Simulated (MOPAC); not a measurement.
# AM1 run of SiH4SeO3 (SMILES O[Si](O)(O)[SeH])

What is the vertical ionisation energy of SiH4SeO3 at AM1? 

The calculation is run with MOPAC 23.2.5.

2 further runs of the same task are left out: 2 set aside as unsound or not needed.

### 1 The molecule

SiH4SeO3 has 9 atoms, charge 0, and is taken as a singlet. SMILES: `O[Si](O)(O)[SeH]`. Geometry: optimised at AM1. This is one conformer, not always the lowest.

Bond lengths: O1–Si2 1.728 Å, Si2–O3 1.727 Å, Si2–O4 1.729 Å, Si2–Se5 2.422 Å, O1–H6 0.951 Å, O3–H7 0.950 Å, O4–H8 0.952 Å, Se5–H9 1.433 Å. Angles: O1–Si2–O3 104.4°, O1–Si2–O4 106.9°, O1–Si2–Se5 116.9°, O3–Si2–O4 115.2°, O3–Si2–Se5 109.6°, O4–Si2–Se5 104.2°, Si2–O1–H6 117.4°, Si2–O3–H7 120.3°, Si2–O4–H8 116.6°, Si2–Se5–H9 91.7°.

### 2 Vibrational wavenumbers at AM1

job.mop reads:

```
am1 thermo(298,398,100) force threads=1 aux(precision=6)
H4O3SeSi frequencies
O[Si](O)(O)[SeH]
O -0.579390 1 0.812301 1 -1.382448 1
Si 0.188921 1 -0.025404 1 -0.081506 1
O 1.860020 1 -0.053597 1 -0.514555 1
O -0.566557 1 -1.576233 1 0.034622 1
Se -0.062175 1 0.923034 1 2.132479 1
H -0.044327 1 1.408672 1 -1.895506 1
H 2.505213 1 -0.406569 1 0.086023 1
H -1.193915 1 -1.796198 1 -0.646816 1
H -0.881925 1 -0.173640 1 2.555585 1
```

Run with:

```console
$ mopac job.mop
```

job.out, cut to the lines that bear on the results:

```text
MOPAC v23.2.5
AM1 CALCULATION RESULTS
[...]
           Empirical Formula: H4 O3 Si Se  =     9 atoms
      MOLECULAR POINT GROUP   :   C1
[...]
 DIPOLE           X         Y         Z       TOTAL
 POINT-CHG.    -0.649     1.185    -1.026     1.696
 HYBRID        -0.030     0.151    -0.825     0.839
 SUM           -0.679     1.335    -1.851     2.381
          GRADIENT NORM =   0.00929
[...]
          ZERO POINT ENERGY      29.314 KCAL/MOL
[...]
 FREQUENCY            88.22         Si2 -- O 4         +35.2% (385.0%)      0.5%
[...]
 FREQUENCY            90.55         Si2 -- O 4         +54.9% (313.4%)      0.5%
[...]
 FREQUENCY          1826.81         Se5 -- H 9        +100.0% (100.0%)    100.0%
[...]
 FREQUENCY          3556.40         O 4 -- H 8         +97.7% ( 99.0%)     99.9%
[...]
 FREQUENCY          3563.68         O 1 -- H 6         +97.5% ( 98.9%)     99.9%
[...]
 FREQUENCY          3580.44         O 3 -- H 7         +99.0% ( 99.7%)     99.9%
[...]
   TEMP. (K)   PARTITION FUNCTION   H.O.F.    ENTHALPY  HEAT CAPACITY ENTROPY
                                   KCAL/MOL   CAL/MOLE    CAL/K/MOL  CAL/K/MOL
 298.00  VIB.     0.4582D+03                  4009.4423    22.4350    25.6309
         ROT.     0.3570D+06                   888.2803     2.9808    28.3883
         INT.     0.1636D+09                  4897.7226    25.4158    54.0192
         TRA.     0.1940D+28                  1480.4672     4.9680    41.0995
         TOT.                     -203.733    6378.1898    30.3838    95.1187
 298.00  VIB.     0.4582D+03                  4009.4423    22.4350    25.6309
         ROT.     0.3570D+06                   888.2803     2.9808    28.3883
[...]
           FORCE CONSTANT IN CARTESIAN COORDINATES (Millidynes/A)
    ATOM   CHEMICAL       X               Y               Z
   NUMBER   SYMBOL  FORCE CONSTANT  FORCE CONSTANT  FORCE CONSTANT
      1       O        6.159566        5.010178        1.186132
      2      Si        6.644581        6.677210        4.683758
      3       O        7.189996        4.901530        0.248790
      4       O        4.492359        1.893692        5.822556
      5      Se        0.675653        1.495756        2.102182
      6       H        2.131960        4.569287        0.968962
      7       H        6.508065        1.127976        0.058080
      8       H        3.662690        0.755140        3.224410
      9       H        0.263232        1.055624        0.797000
[...]
 * JOB ENDED NORMALLY *
[...]
```

Run time: 0.14 s. Hardware: 1 thread of Intel Xeon Platinum 8375C at 2.90GHz (Ice Lake), shared host.

### 3 The doublet cation: a single-point energy at AM1

input.mop reads:

```
DISP CHARGE=1 UHF 1SCF AM1 AUX(PRECISION=9) THREADS=1
H4O3SeSi

O -0.579390 1 0.812301 1 -1.382448 1
Si 0.188921 1 -0.025404 1 -0.081506 1
O 1.860020 1 -0.053597 1 -0.514555 1
O -0.566557 1 -1.576233 1 0.034622 1
Se -0.062175 1 0.923034 1 2.132479 1
H -0.044327 1 1.408672 1 -1.895506 1
H 2.505213 1 -0.406569 1 0.086023 1
H -1.193915 1 -1.796198 1 -0.646816 1
H -0.881925 1 -0.173640 1 2.555585 1
```

Run with:

```console
$ mopac input.mop
```

input.out, cut to the lines that bear on the results:

```text
MOPAC v23.2.5
AM1 CALCULATION RESULTS
[...]
           Empirical Formula: H4 O3 Si Se  =     9 atoms
      MOLECULAR POINT GROUP   :   C1
[...]
     SCF FIELD WAS ACHIEVED
[...]
                              SUM =        -11.22230 KCAL/MOL = FINAL HEAT OF FORMATION
          TOTAL ENERGY            =      -1240.73880 EV
          ELECTRONIC ENERGY       =      -3442.25359 EV
          CORE-CORE REPULSION     =       2201.51479 EV
          COSMO AREA              =        131.54 SQUARE ANGSTROMS
          COSMO VOLUME            =        122.24 CUBIC ANGSTROMS
          IONIZATION POTENTIAL    =         14.265061 EV
          ALPHA SOMO LUMO (EV)    =        -14.724 -6.492
          BETA  SOMO LUMO (EV)    =        -14.265 -8.138
          NO. OF ALPHA ELECTRONS  =         16
          NO. OF BETA  ELECTRONS  =         15
          MOLECULAR WEIGHT        =        159.0753         POINT GROUP:  C1
[...]
              NET ATOMIC CHARGES AND DIPOLE CONTRIBUTIONS
  ATOM NO.   TYPE          CHARGE      No. of ELECS.   s-Pop       p-Pop
    1          O          -0.589203        6.5892     1.84930     4.73991
    2         Si           1.309448        2.6906     0.84197     1.84859
    3          O          -0.593067        6.5931     1.84839     4.74468
    4          O          -0.611435        6.6114     1.84974     4.76170
    5         Se           0.724857        5.2751     1.96830     3.30684
    6          H           0.281809        0.7182     0.71819
    7          H           0.268912        0.7311     0.73109
    8          H           0.286259        0.7137     0.71374
    9          H          -0.077579        1.0776     1.07758
 DIPOLE           X         Y         Z       TOTAL
 POINT-CHG.     0.471     2.759     3.774     4.698
 HYBRID        -0.055    -0.905    -0.657     1.120
 SUM            0.416     1.854     3.116     3.650
[...]
                    (S**2)  =    0.786157
[...]
 * JOB ENDED NORMALLY *
[...]
```

Wall time 0.04 s (1 thread of Intel Xeon Platinum 8375C at 2.90GHz (Ice Lake), shared host).

### 4 Outcome

Level: AM1.

| quantity | value |
| --- | --- |
| run 2, AM1: heat of formation | -203.7 kcal/mol |
| run 2, AM1: lowest harmonic wavenumber | 88 cm⁻¹ |
| run 2, AM1: highest harmonic wavenumber | 3580 cm⁻¹ |
| run 2, AM1: zero-point energy | 122.7 kJ/mol |
| doublet cation: total energy | -45.59631 Eh |
| doublet cation: HOMO energy (over α and β) | -14.27 eV |
| doublet cation: LUMO energy (over α and β) | -8.14 eV |
| doublet cation: heat of formation | -11.2 kcal/mol |
| doublet cation: ⟨S²⟩ | 0.786 |
| vertical ionisation energy (to the doublet cation) | 8.348 eV |

In words: Removing an electron at fixed nuclei costs 8.35 eV (805 kJ/mol). All 21 modes (run 2, AM1) are real, so the shape is a minimum at this level.
